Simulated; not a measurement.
# Zr3TiO8: the cell at several levels of theory, part 2 of 3

The system is Zr3TiO8, tetragonal host, a generated structure that needn't be the ground state.

Plane waves. Earlier steps stand in the parts before.

### Step 3. Relaxation with r2SCAN

Start: the result of step 2.

input.yaml reads:

```yaml
crystal:
  lattice:
    - [3.5670203199, 0.0, 0.0]
    - [0.0, 7.1508994637, 0.0]
    - [0.0, 0.0, 5.3129703114]
  atoms:
    - { symbol: Ti, position: [0.5, 0.0, 0.4903049111] }
    - { symbol: Zr, position: [0.0, 0.7486665406, 0.0010874406] }
    - { symbol: O, position: [0.5, 0.7622087135, 0.3243822015] }
    - { symbol: O, position: [0.0, 0.0, 0.1652223435] }
    - { symbol: O, position: [0.0, 0.0, 0.6485091205] }
    - { symbol: O, position: [0.5, 0.7481743134, 0.8134256304] }
    - { symbol: Zr, position: [0.5, 0.5, 0.509521115] }
    - { symbol: Zr, position: [0.0, 0.2513334594, 0.0010874406] }
    - { symbol: O, position: [0.5, 0.2377912865, 0.3243822015] }
    - { symbol: O, position: [0.0, 0.5, 0.206504934] }
    - { symbol: O, position: [0.0, 0.5, 0.7021470308] }
    - { symbol: O, position: [0.5, 0.2518256866, 0.8134256304] }
kpoints:
  mp_grid: { grid: [6, 4, 4] }
hamiltonian:
  xc: r2scan
scf:
  occupations: { method: fermi_dirac, width: 0.02 }
relax:
  f_tol: 0.005
  cell: {}
```

The log of the run:

```text
Engine: dft, x86_64-unknown-linux-gnu
Pseudopotentials: kind: paw
Pseudopotential: Ti, paw, valence charge 12, recommended cutoff 500 eV (meta_gga), Ti.paw
Pseudopotential: Zr, paw, valence charge 12, recommended cutoff 500 eV (meta_gga), Zr.paw
Pseudopotential: O, paw, valence charge 6, recommended cutoff 500 eV (meta_gga), O.paw
Functional definition: r2SCAN
  parameter k0 = 0.174
  parameter k1 = 0.065
  parameter a1 = 4.9479
  exchange = r2scan_x(k0 = k0, k1 = k1, a1 = a1)
  correlation = r2scan_c
Crystal: 12 atoms, lattice volume = 135.520 Å³
Basis set: ecut = 500 eV, 3473 PW (Γ), exchange–correlation on 108×216×160 points (64 copies of the dense FFT grid, shifted against one another)
Bands: 60, of which v1, the nominal top of the filled ones, is band 48 counted from 1 (47 counted from 0)
Symmetry: 4 space group operations
Space group: Pmm2 (ITA 25), of the structure as read, at distance tolerance 5.1e-5 Å
k-points: 36 of 96 (time reversal used)
Non-local potential: Ti, projectors of the file, l = 0: 3, l = 1: 2, l = 2: 3, l = 3: 1
Non-local potential: Zr, projectors of the file, l = 0: 3, l = 1: 2, l = 2: 2, l = 3: 2
Non-local potential: O, projectors of the file, l = 0: 2, l = 1: 2, l = 2: 1
PAW form: soft (Blöchl's): semilocal exchange-correlation on the pseudo side does not see the compensation charge
PAW frozen core: Ti, regenerated for the run's functional (the file was generated under x = pbe(κ = 0.804, μ = 0.2195149727645171), c = pbe(β = 0.06672455060314922))
PAW frozen core: Zr, regenerated for the run's functional (the file was generated under x = pbe(κ = 0.804, μ = 0.2195149727645171), c = pbe(β = 0.06672455060314922))
PAW frozen core: O, regenerated for the run's functional (the file was generated under x = pbe(κ = 0.804, μ = 0.2195149727645171), c = pbe(β = 0.06672455060314922))
PAW one-centre angular grid: Ti, 590 points (default); XC on 160 Gauss nodes
PAW one-centre angular grid: Zr, 590 points (default); XC on 160 Gauss nodes
PAW one-centre angular grid: O, 302 points (default); XC on 160 Gauss nodes
Initial density: superposition of atomic densities (neutral atoms: chi_scale 0, normalization atom), corrected by the library's trained network
Initial wavefunctions: pseudopotential atomic-orbital guess
Functional: x = r2scan, c = r2scan; τ floored in thin density (d = 2e-4 eV/Å³)
SCF iter   1: F=—  HF=-19659.844780 eV  |F-HF|=—  |Δ(HF+E_count)|=         —  Δρ=1.97e-2  dr2=6.47e-1  dr2_τ=7.56e-1  ethr=1.77e-3  ⟨swp⟩=5.9  Hψ=8244  notcnv=0  defer=39
preconditioner: auto → Resta (q_TF=auto, 2.576 Å⁻¹)  ε∞=4.3  [insulator: Δε(μ)=3.507 eV  Ē_g=16.008 eV  σ=0.020 eV  W_gap=1.00  n_scr=42 (ndim 8)  ℏωp=28.9 eV  f_vac=0.017  D(μ)=0.00/eV (n_scr^D=0)  ε∞_Penn≈4.3]
SCF iter   2: F=—  HF=-19660.025696 eV  |F-HF|=—  |Δ(HF+E_count)|=   1.81e-1  Δρ=1.05e-2  dr2=1.06e-1  dr2_τ=3.42e-2  ethr=6.74e-4  ⟨swp⟩=3.0  Hψ=4315  notcnv=0  defer=263
SCF iter   3: F=—  HF=-19660.014513 eV  |F-HF|=—  |Δ(HF+E_count)|=   1.12e-2  Δρ=4.28e-3  dr2=1.64e-2  dr2_τ=2.03e-3  ethr=1.11e-4  ⟨swp⟩=2.8  Hψ=3086  notcnv=0  defer=155
automatic band count: iteration 3 solves 57 bands in place of 60: the levels show a gap, and the empty bands left out lie too high to hold charge; the band table lists the bands solved (type scf.n_extra_bands for more)
SCF iter   4: F=—  HF=-19660.013597 eV  |F-HF|=—  |Δ(HF+E_count)|=   9.16e-4  Δρ=1.71e-3  dr2=2.83e-3  dr2_τ=4.81e-4  ethr=1.71e-5  ⟨swp⟩=2.0  Hψ=2896  notcnv=0  defer=155
SCF iter   5: F=—  HF=-19660.013251 eV  |F-HF|=—  |Δ(HF+E_count)|=   3.46e-4  Δρ=4.10e-4  dr2=1.30e-4  dr2_τ=2.30e-5  ethr=2.95e-6  ⟨swp⟩=2.0  Hψ=3038  notcnv=0  defer=155
SCF iter   6: F=—  HF=-19660.013178 eV  |F-HF|=—  |Δ(HF+E_count)|=   7.24e-5  Δρ=1.54e-4  dr2=3.30e-5  dr2_τ=3.32e-6  ethr=1.35e-7  ⟨swp⟩=2.0  Hψ=3481  notcnv=0  defer=155
SCF iter   7: F=—  HF=-19660.013517 eV  |F-HF|=—  |Δ(HF+E_count)|=   3.39e-4  Δρ=5.71e-5  dr2=5.03e-6  dr2_τ=3.36e-7  ethr=3.44e-8  ⟨swp⟩=2.0  Hψ=2867  notcnv=0  defer=155
SCF iter   8: F=—  HF=-19660.013517 eV  |F-HF|=—  |Δ(HF+E_count)|=   2.84e-7  Δρ=1.73e-5  dr2=4.58e-7  dr2_τ=3.17e-8  ethr=5.24e-9  ⟨swp⟩=2.0  Hψ=2994  notcnv=0  defer=155
SCF iter   9: F=—  HF=-19660.013517 eV  |F-HF|=—  |Δ(HF+E_count)|=   4.49e-9  Δρ=9.41e-6  dr2=1.38e-7  dr2_τ=8.73e-9  ethr=1.04e-10  ⟨swp⟩=4.1  Hψ=6763  notcnv=0
SCF iter  10: F=-19660.013517 eV  HF=-19660.013517 eV  |F-HF|=2.45e-9  |Δ(HF+E_count)|=   1.87e-8  Δρ=2.08e-6  dr2=6.06e-9  dr2_τ=7.33e-10  ethr=1.04e-10  ⟨swp⟩=4.0  Hψ=6491  notcnv=0
SCF 1 converged in 10 iterations: F = -19660.013517 eV  dr2 = 6.06e-9
relax step   1: F+E_penalty+E_count = -19660.01351706 eV  Δ(F+E_penalty+E_count) = +0.000e0 eV  max|allowed force component| = 7.771e-2 eV/Å  Δτ_max = 0.0000 Å  P = -4.231 GPa  Ω = 135.520 Å³  (10 SCF iters, dr2 threshold 1.00e-7 eV, accepted)
Crystal: 12 atoms, lattice volume = 132.112 Å³
Basis set: ecut = 500 eV, 3383 PW (Γ), exchange–correlation on 108×216×160 points (64 copies of the dense FFT grid, shifted against one another)
Initial density: handed on by an earlier stage of this run
Initial wavefunctions: those handed on with the density
iter 1 solved again at ethr=2.16e-5 eV; its pass at ethr=3.10e-3 eV (dr2=2.08e-2 eV) is discarded
SCF iter   1: F=—  HF=-19660.012084 eV  |F-HF|=—  |Δ(HF+E_count)|=         —  Δρ=4.11e-3  dr2=2.14e-2  dr2_τ=1.03e-1  ethr=2.16e-5  ⟨swp⟩=2.5  Hψ=10233  notcnv=0
automatic band count: iteration 1 solves 55 bands in place of 60: the levels show a gap, and the empty bands left out lie too high to hold charge; the band table lists the bands solved (type scf.n_extra_bands for more)
preconditioner: auto → Resta (q_TF=auto, 2.587 Å⁻¹)  ε∞=4.7  [insulator: Δε(μ)=3.088 eV  Ē_g=15.241 eV  σ=0.020 eV  W_gap=1.00  n_scr=42 (ndim 8)  ℏωp=29.3 eV  f_vac=0.013  D(μ)=0.00/eV (n_scr^D=0)  ε∞_Penn≈4.7]
SCF iter   2: F=—  HF=-19660.053702 eV  |F-HF|=—  |Δ(HF+E_count)|=   4.16e-2  Δρ=1.80e-3  dr2=3.93e-3  dr2_τ=6.95e-4  ethr=2.16e-5  ⟨swp⟩=3.0  Hψ=3944  notcnv=0  defer=2
SCF iter   3: F=—  HF=-19660.053601 eV  |F-HF|=—  |Δ(HF+E_count)|=   1.01e-4  Δρ=1.03e-3  dr2=1.49e-3  dr2_τ=1.17e-4  ethr=4.09e-6  ⟨swp⟩=2.1  Hψ=3809  notcnv=0  defer=2
SCF iter   4: F=—  HF=-19660.053236 eV  |F-HF|=—  |Δ(HF+E_count)|=   3.65e-4  Δρ=4.30e-4  dr2=2.64e-4  dr2_τ=3.88e-5  ethr=1.55e-6  ⟨swp⟩=2.0  Hψ=3043  notcnv=0  defer=2
SCF iter   5: F=—  HF=-19660.053560 eV  |F-HF|=—  |Δ(HF+E_count)|=   3.24e-4  Δρ=1.31e-4  dr2=2.01e-5  dr2_τ=2.19e-6  ethr=2.75e-7  ⟨swp⟩=2.0  Hψ=2890  notcnv=0  defer=2
SCF iter   6: F=—  HF=-19660.053565 eV  |F-HF|=—  |Δ(HF+E_count)|=   5.49e-6  Δρ=5.95e-5  dr2=3.92e-6  dr2_τ=6.35e-7  ethr=2.09e-8  ⟨swp⟩=2.0  Hψ=2996  notcnv=0  defer=2
SCF iter   7: F=-19660.053565 eV  HF=-19660.053566 eV  |F-HF|=1.64e-7  |Δ(HF+E_count)|=   9.73e-8  Δρ=2.25e-5  dr2=4.75e-7  dr2_τ=8.30e-8  ethr=1.25e-9  ⟨swp⟩=4.8  Hψ=6753  notcnv=0
SCF 2 converged in 7 iterations: F = -19660.053565 eV  dr2 = 4.75e-7
relax step   2: F+E_penalty+E_count = -19660.05356535 eV  Δ(F+E_penalty+E_count) = -4.005e-2 eV  max|allowed force component| = 1.667e-1 eV/Å  Δτ_max = 0.0165 Å  P = +0.911 GPa  Ω = 132.112 Å³  energy of the carried Pulay correction = +2.525e-3 eV  (7 SCF iters, dr2 threshold 1.20e-6 eV, accepted)
Crystal: 12 atoms, lattice volume = 132.382 Å³
Basis set: ecut = 500 eV, 3399 PW (Γ), exchange–correlation on 108×216×160 points (64 copies of the dense FFT grid, shifted against one another)
iter 1 solved again at ethr=1.34e-6 eV; its pass at ethr=3.10e-3 eV (dr2=1.28e-3 eV) is discarded
SCF iter   1: F=—  HF=-19660.054329 eV  |F-HF|=—  |Δ(HF+E_count)|=         —  Δρ=9.08e-4  dr2=1.20e-3  dr2_τ=1.77e-2  ethr=1.34e-6  ⟨swp⟩=2.1  Hψ=9457  notcnv=0
automatic band count: iteration 1 solves 55 bands in place of 60: the levels show a gap, and the empty bands left out lie too high to hold charge; the band table lists the bands solved (type scf.n_extra_bands for more)
preconditioner: auto → Resta (q_TF=auto, 2.586 Å⁻¹)  ε∞=4.7  [insulator: Δε(μ)=3.062 eV  Ē_g=15.182 eV  σ=0.020 eV  W_gap=1.00  n_scr=42 (ndim 8)  ℏωp=29.2 eV  f_vac=0.017  D(μ)=0.00/eV (n_scr^D=0)  ε∞_Penn≈4.7]
SCF iter   2: F=—  HF=-19660.056398 eV  |F-HF|=—  |Δ(HF+E_count)|=   2.07e-3  Δρ=4.66e-4  dr2=2.36e-4  dr2_τ=2.34e-5  ethr=1.25e-6  ⟨swp⟩=2.1  Hψ=3628  notcnv=0
SCF iter   3: F=—  HF=-19660.056381 eV  |F-HF|=—  |Δ(HF+E_count)|=   1.72e-5  Δρ=2.06e-4  dr2=5.61e-5  dr2_τ=6.62e-6  ethr=2.46e-7  ⟨swp⟩=2.0  Hψ=2860  notcnv=0
SCF iter   4: F=—  HF=-19660.056385 eV  |F-HF|=—  |Δ(HF+E_count)|=   3.47e-6  Δρ=1.02e-4  dr2=1.20e-5  dr2_τ=1.82e-6  ethr=5.84e-8  ⟨swp⟩=2.0  Hψ=3054  notcnv=0
SCF iter   5: F=-19660.056384 eV  HF=-19660.056384 eV  |F-HF|=3.19e-7  |Δ(HF+E_count)|=   3.92e-7  Δρ=3.82e-5  dr2=1.13e-6  dr2_τ=1.32e-7  ethr=1.25e-9  ⟨swp⟩=3.0  Hψ=8395  notcnv=0
SCF 3 converged in 5 iterations: F = -19660.056384 eV  dr2 = 1.13e-6
relax step   3: F+E_penalty+E_count = -19660.05638448 eV  Δ(F+E_penalty+E_count) = -2.819e-3 eV  max|allowed force component| = 6.313e-2 eV/Å  Δτ_max = 0.0124 Å  P = +0.239 GPa  Ω = 132.382 Å³  energy of the carried Pulay correction = +2.323e-3 eV  (5 SCF iters, dr2 threshold 1.20e-6 eV, accepted)
[... 11 lines left out ...]
relax step   4: F+E_penalty+E_count = -19660.05766289 eV  Δ(F+E_penalty+E_count) = -1.278e-3 eV  max|allowed force component| = 4.668e-2 eV/Å  Δτ_max = 0.0053 Å  P = -0.062 GPa  Ω = 132.404 Å³  energy of the carried Pulay correction = +2.306e-3 eV  (5 SCF iters, dr2 threshold 6.62e-7 eV, accepted)
[... 12 lines left out ...]
relax step   5: F+E_penalty+E_count = -19660.05847849 eV  Δ(F+E_penalty+E_count) = -8.156e-4 eV  max|allowed force component| = 2.421e-2 eV/Å  Δτ_max = 0.0092 Å  P = -0.103 GPa  Ω = 132.233 Å³  energy of the carried Pulay correction = +2.434e-3 eV  (7 SCF iters, dr2 threshold 1.36e-7 eV, accepted)
[... 10 lines left out ...]
relax step   6: F+E_penalty+E_count = -19660.05866389 eV  Δ(F+E_penalty+E_count) = -1.854e-4 eV  max|allowed force component| = 7.866e-3 eV/Å  Δτ_max = 0.0035 Å  P = -0.003 GPa  Ω = 132.125 Å³  energy of the carried Pulay correction = +2.515e-3 eV  (5 SCF iters, dr2 threshold 9.55e-8 eV, accepted)
[... 12 lines left out ...]
relax step   7: F+E_penalty+E_count = -19660.05867824 eV  Δ(F+E_penalty+E_count) = -1.435e-5 eV  max|allowed force component| = 6.065e-3 eV/Å  Δτ_max = 0.0012 Å  P = -0.005 GPa  Ω = 132.127 Å³  energy of the carried Pulay correction = +2.514e-3 eV  (7 SCF iters, dr2 threshold 3.87e-9 eV, accepted)
[... 10 lines left out ...]
relax step   8: F+E_penalty+E_count = -19660.05868448 eV  Δ(F+E_penalty+E_count) = -6.238e-6 eV  max|allowed force component| = 2.468e-3 eV/Å  Δτ_max = 0.0008 Å  P = -0.002 GPa  Ω = 132.125 Å³  energy of the carried Pulay correction = +2.515e-3 eV  (6 SCF iters, dr2 threshold 2.30e-9 eV, accepted)
Initial wavefunctions: pseudopotential atomic-orbital guess (no wavefunctions were taken with the density)
iter 1 solved again at ethr=2.92e-8 eV; its pass at ethr=3.10e-3 eV (dr2=2.80e-5 eV) is discarded
SCF iter   1: F=—  HF=-19660.055916 eV  |F-HF|=—  |Δ(HF+E_count)|=         —  Δρ=9.42e-5  dr2=1.13e-6  dr2_τ=7.33e-6  ethr=2.92e-8  ⟨swp⟩=3.7  Hψ=14505  notcnv=0
preconditioner: auto → Resta (q_TF=auto, 2.587 Å⁻¹)  ε∞=4.4  [insulator: Δε(μ)=3.052 eV  Ē_g=15.835 eV  σ=0.020 eV  W_gap=1.00  n_scr=42 (ndim 8)  ℏωp=29.3 eV  f_vac=0.017  D(μ)=0.00/eV (n_scr^D=0)  ε∞_Penn≈4.4]
SCF iter   2: F=—  HF=-19660.056148 eV  |F-HF|=—  |Δ(HF+E_count)|=   2.32e-4  Δρ=4.92e-5  dr2=3.36e-7  dr2_τ=4.40e-7  ethr=1.18e-9  ⟨swp⟩=2.8  Hψ=3962  notcnv=0
SCF iter   3: F=—  HF=-19660.056149 eV  |F-HF|=—  |Δ(HF+E_count)|=   5.99e-7  Δρ=1.09e-5  dr2=1.06e-7  dr2_τ=2.45e-8  ethr=3.50e-10  ⟨swp⟩=2.0  Hψ=3320  notcnv=0
SCF iter   4: F=—  HF=-19660.056149 eV  |F-HF|=—  |Δ(HF+E_count)|=   2.01e-8  Δρ=1.72e-6  dr2=3.36e-9  dr2_τ=4.51e-10  ethr=1.10e-10  ⟨swp⟩=2.0  Hψ=3211  notcnv=0
SCF iter   5: F=—  HF=-19660.056149 eV  |F-HF|=—  |Δ(HF+E_count)|=  1.35e-10  Δρ=8.99e-7  dr2=6.23e-10  dr2_τ=1.26e-10  ethr=3.50e-12  ⟨swp⟩=2.3  Hψ=3326  notcnv=0
SCF iter   6: F=-19660.056149 eV  HF=-19660.056149 eV  |F-HF|=1.09e-11  |Δ(HF+E_count)|=  2.00e-10  Δρ=2.57e-7  dr2=6.25e-11  dr2_τ=1.34e-11  ethr=1.00e-12  ⟨swp⟩=5.2  Hψ=7704  notcnv=0
SCF 9 converged in 6 iterations: F = -19660.056149 eV  dr2 = 6.25e-11
relax step   9: F+E_penalty+E_count = -19660.05614908 eV  Δ(F+E_penalty+E_count) = +2.535e-3 eV  max|allowed force component| = 2.466e-3 eV/Å  Δτ_max = 0.0000 Å  P = +0.010 GPa  Ω = 132.125 Å³  stress off target by 1.53e-2 GPa  SCF on the basis re-selected at this cell (its energy is not comparable with the rows above)  (6 SCF iters)
basis re-selected at this cell: Δ(F+E_penalty+E_count) = +2.535e-3 eV, ΔP = +0.012 GPa vs the last step (what re-selecting the basis moved, of the pressure what is left beyond the Pulay correction that the steps carried, after the strain that the cell walked since its last selection, with what the two solves' SCF thresholds leave and, on support functions, any second-order correction that the steps lacked; it is no measure of the basis error at this ecutwfc). This SCF's stress stands 1.53e-2 GPa from its target on what of the cell is left free (relax.cell.stress_tol is 5.00e-2 GPa) and its largest allowed force component is 2.47e-3 eV/Å (relax.f_tol is 5.00e-3 eV/Å): within both
SCF converged after 6 iterations
Free energy (F): -19660.056149 eV
Harris-Foulkes:  -19660.056149 eV  (|F-HF|=1.09e-11)
Internal energy: -19660.056149 eV  (E = F + TS)
E sigma→0 (E₀):  -19660.056149 eV
Fermi energy:    12.091727 eV
--- Per-component energies (eV) ---
  E_band       = -480.251771
  E_kinetic    = 2693.546198
  E_local      = -4987.352323  (includes V_loc(G=0)·N_el)
  E_nonlocal   = 606.067592
  E_hartree    = 1720.009830
  E_xc         = -1157.930456
  E_vxc        = -1625.484434  (∫ρ·V_xc dr)
  E_paw        = -11242.593981  (= ΣΔE_a)
  E_vpaw       = -707.679824  (= ΣTr[D̂ρ^β])
  E_aug_tail   = 0.008333  (compensation charges beyond the density's cutoff)
  E_vtau       = 100.622961  (kinetic-family band-sum trace: ∫τ·v_τ [+ j·A + Jᵃ·Aᵃ] dr)
  E_ewald      = -7290.808132
  E_core_change = -1.003209  (= ΣΔE_core)
  E_smearing   = -0.000000  (= −TS)
  E_closure    = 0.000000  (closes the sum)
  Σ components = -19660.056149   (vs F -19660.056149, Δ=0.00e0)
--- Forces (eV/Å), atoms counted from 1 ---
  atom   1  Ti     0.00000000     0.00000000     0.00108607
  atom   2  Zr    -0.00000000     0.00246557     0.00124406
  atom   3  O      0.00000000    -0.00021457     0.00045338
  atom   4  O      0.00000000     0.00000000    -0.00234545
  atom   5  O      0.00000000     0.00000000     0.00057204
  atom   6  O      0.00000000    -0.00041829    -0.00084754
  atom   7  Zr     0.00000000     0.00000000    -0.00194499
  atom   8  Zr    -0.00000000    -0.00246557     0.00124406
  atom   9  O      0.00000000     0.00021457     0.00045338
  atom  10  O      0.00000000     0.00000000     0.00042169
  atom  11  O      0.00000000     0.00000000     0.00053034
  atom  12  O      0.00000000     0.00041829    -0.00084754
  max |Σ_I F_I| component: 1.95e-5 eV/Å
--- Stress (GPa, compression-positive) ---
        0.015323       0.000000       0.000000
        0.000000       0.003246       0.000000
        0.000000       0.000000       0.012915
  P = ⅓ Tr σ = 0.0105 GPa (0.105 kbar)
--- Band table (eV; the first three rows and the last of 36) ---
  k-point 0: bands = ["-48.4082", "-38.6778", "-38.3535", "-38.3325", "-23.6141", "-23.5704", "-23.4542", "-16.3925", "-16.2569", "-16.1379", "-15.9401", "-15.8582", "-15.8055", "-15.6410", "-15.6295", "-15.6174", "-8.2831", "-7.1877", "-7.1090", "-6.8396", "-6.5519", "-6.4916", "-6.4559", "-6.0405", "5.4892", "5.6397", "5.7420", "5.8877", "6.0598", "6.2355", "7.3055", "7.3115", "7.3577", "7.4304", "7.8172", "7.9812", "8.1290", "8.2859", "8.7512", "8.8213", "8.8470", "9.0778", "9.2165", "9.9352", "10.1366", "10.2661", "10.3238", "10.3951", "13.7650", "13.9554", "15.0129", "15.1386", "15.4357", "15.8912", "15.9071", "16.0906", "16.2180", "16.3873", "16.5869", "17.6003"]
  k-point 1: bands = ["-48.4082", "-38.6772", "-38.3541", "-38.3325", "-23.6140", "-23.5706", "-23.4542", "-16.4251", "-16.1875", "-16.1717", "-15.9355", "-15.8690", "-15.8016", "-15.6430", "-15.6343", "-15.6173", "-8.0493", "-7.2634", "-7.1528", "-6.8683", "-6.7825", "-6.4622", "-6.4115", "-6.0358", "5.8527", "5.9277", "6.0201", "6.1504", "6.2513", "6.4754", "7.0201", "7.0763", "7.2171", "7.3723", "7.4107", "7.8229", "8.4683", "8.5003", "8.6775", "8.7133", "8.7435", "9.2573", "9.2580", "9.2646", "9.8568", "9.9918", "10.2953", "10.3390", "13.7553", "13.9160", "14.9801", "15.3041", "15.4516", "15.6083", "15.8814", "16.0051", "16.1355", "16.5108", "16.6581", "17.7208"]
  k-point 2: bands = ["-48.4082", "-38.6765", "-38.3548", "-38.3325", "-23.6140", "-23.5707", "-23.4541", "-16.4425", "-16.2256", "-16.0450", "-15.9890", "-15.9307", "-15.7553", "-15.6460", "-15.6392", "-15.6172", "-7.4906", "-7.4756", "-7.3129", "-7.1932", "-6.6501", "-6.5401", "-6.4363", "-5.9932", "6.2865", "6.3057", "6.3459", "6.3612", "6.6324", "6.8585", "6.8911", "7.0159", "7.1097", "7.2263", "7.4747", "7.5979", "7.8380", "7.9626", "8.4208", "8.5923", "8.7141", "8.9802", "9.4628", "9.5492", "9.6106", "9.6452", "10.3246", "10.3692", "13.7351", "13.8845", "14.9393", "15.3642", "15.4961", "15.6044", "15.6613", "15.8816", "16.2167", "16.5488", "16.6921", "17.8704"]
  k-point 35: bands = ["-48.4035", "-38.6550", "-38.3224", "-38.3210", "-23.5988", "-23.5679", "-23.5642", "-16.5517", "-16.3505", "-16.2238", "-16.1037", "-16.0234", "-15.9472", "-15.9199", "-15.7317", "-15.7194", "-7.1046", "-7.0541", "-6.9505", "-6.5814", "-6.4517", "-6.3817", "-6.2483", "-6.1414", "6.0803", "6.1866", "6.2767", "6.4228", "6.6317", "6.7683", "6.8849", "6.9917", "7.0601", "7.2772", "7.3657", "7.5473", "8.6183", "8.6839", "8.8708", "8.9024", "9.1345", "9.1897", "9.2110", "9.2255", "9.3784", "9.7406", "9.8494", "9.8546", "13.7280", "14.1626", "14.6322", "14.9209", "15.7096", "15.8589", "15.9381", "16.0245", "16.3515", "16.4202", "16.8116", "17.3417"]
--- Relaxed structure (8 steps of the walk, 8 accepted, 1 SCFs on fresh bases) ---
  F+E_penalty+E_count = -19660.05614908 eV   max|allowed force component| = 2.466e-3 eV/Å   (the final SCF, on the basis selected at the relaxed cell)
  cell:  # Å, volume = 132.1250 Å³
    - [3.548881454327195, 2.4064726496620764e-18, 1.3865615110469416e-33]
    - [4.8243190216420436e-18, 7.100355719253386, -1.4076431773733475e-33]
    - [2.0652419897986025e-33, -1.0458497491670391e-33, 5.243406454316068]
  atoms:
    - { symbol: Ti, position: [0.5, 1.768871931408671e-20, 0.49178301515774403] }
    - { symbol: Zr, position: [-1.6036840316035818e-19, 0.7501076053061858, 0.0003932312046079577] }
    - { symbol: O, position: [0.5, 0.7623645592667471, 0.3205772167472538] }
    - { symbol: O, position: [-1.0176355136213486e-34, 1.7688719314086688e-20, 0.17325951729254135] }
    - { symbol: O, position: [9.390719428806327e-35, 1.768871931408664e-20, 0.6547038707951106] }
    - { symbol: O, position: [0.5, 0.7508152739497673, 0.8089516878728624] }
    - { symbol: Zr, position: [0.5, 0.5, 0.5082243346698402] }
    - { symbol: Zr, position: [1.6036840316035895e-19, 0.24989239469381438, 0.0003932312046079577] }
    - { symbol: O, position: [0.5, 0.23763544073325304, 0.3205772167472538] }
    - { symbol: O, position: [-3.133949177833599e-34, 0.5, 0.20758424800700578] }
    - { symbol: O, position: [-6.026295250546963e-34, 0.5, 0.7046007423283096] }
    - { symbol: O, position: [0.5, 0.24918472605023295, 0.8089516878728624] }
```

Run time: 20 s. Hardware: 1 × NVIDIA H100 80GB HBM3 with 2 threads of AMD EPYC 7R13 (Zen 3), shared host; peak host memory 1.3 GiB.

Step by step:

```
step  energy change (meV/atom)  largest force (eV/Å)  pressure (GPa)  volume (Å³/atom)
   1                       0.0                0.0777           -4.23            11.293
   2                      -3.3                0.1667            0.91            11.009
   3                      -3.6                0.0631            0.24            11.032
   4                      -3.7                0.0467           -0.06            11.034
   5                      -3.7                0.0242           -0.10            11.019
   6                      -3.8                0.0079            0.00            11.010
   7                      -3.8                0.0061            0.00            11.011
   8                      -3.8                0.0025            0.00            11.010
   9                      -3.6                0.0025            0.01            11.010
```

Step 9 solves the same cell on a plane-wave basis chosen anew, so the energy can jump there without a move.

The table lists every geometry solved, with passes on a fresh basis, whose energies don't compare exactly with the rows above.

|  | before | after | change |
| --- | --- | --- | --- |
| a (Å) | 3.567 | 3.549 | -0.51 % |
| b (Å) | 7.151 | 7.100 | -0.71 % |
| c (Å) | 5.313 | 5.243 | -1.31 % |
| volume (Å³/atom) | 11.293 | 11.010 | -2.51 % |
| shortest distance (Å) | 1.915 | 1.911 | -0.21 % |
| space group | Pmm2 | Pmm2 | same |

(Part 2 of 3 ends here.)
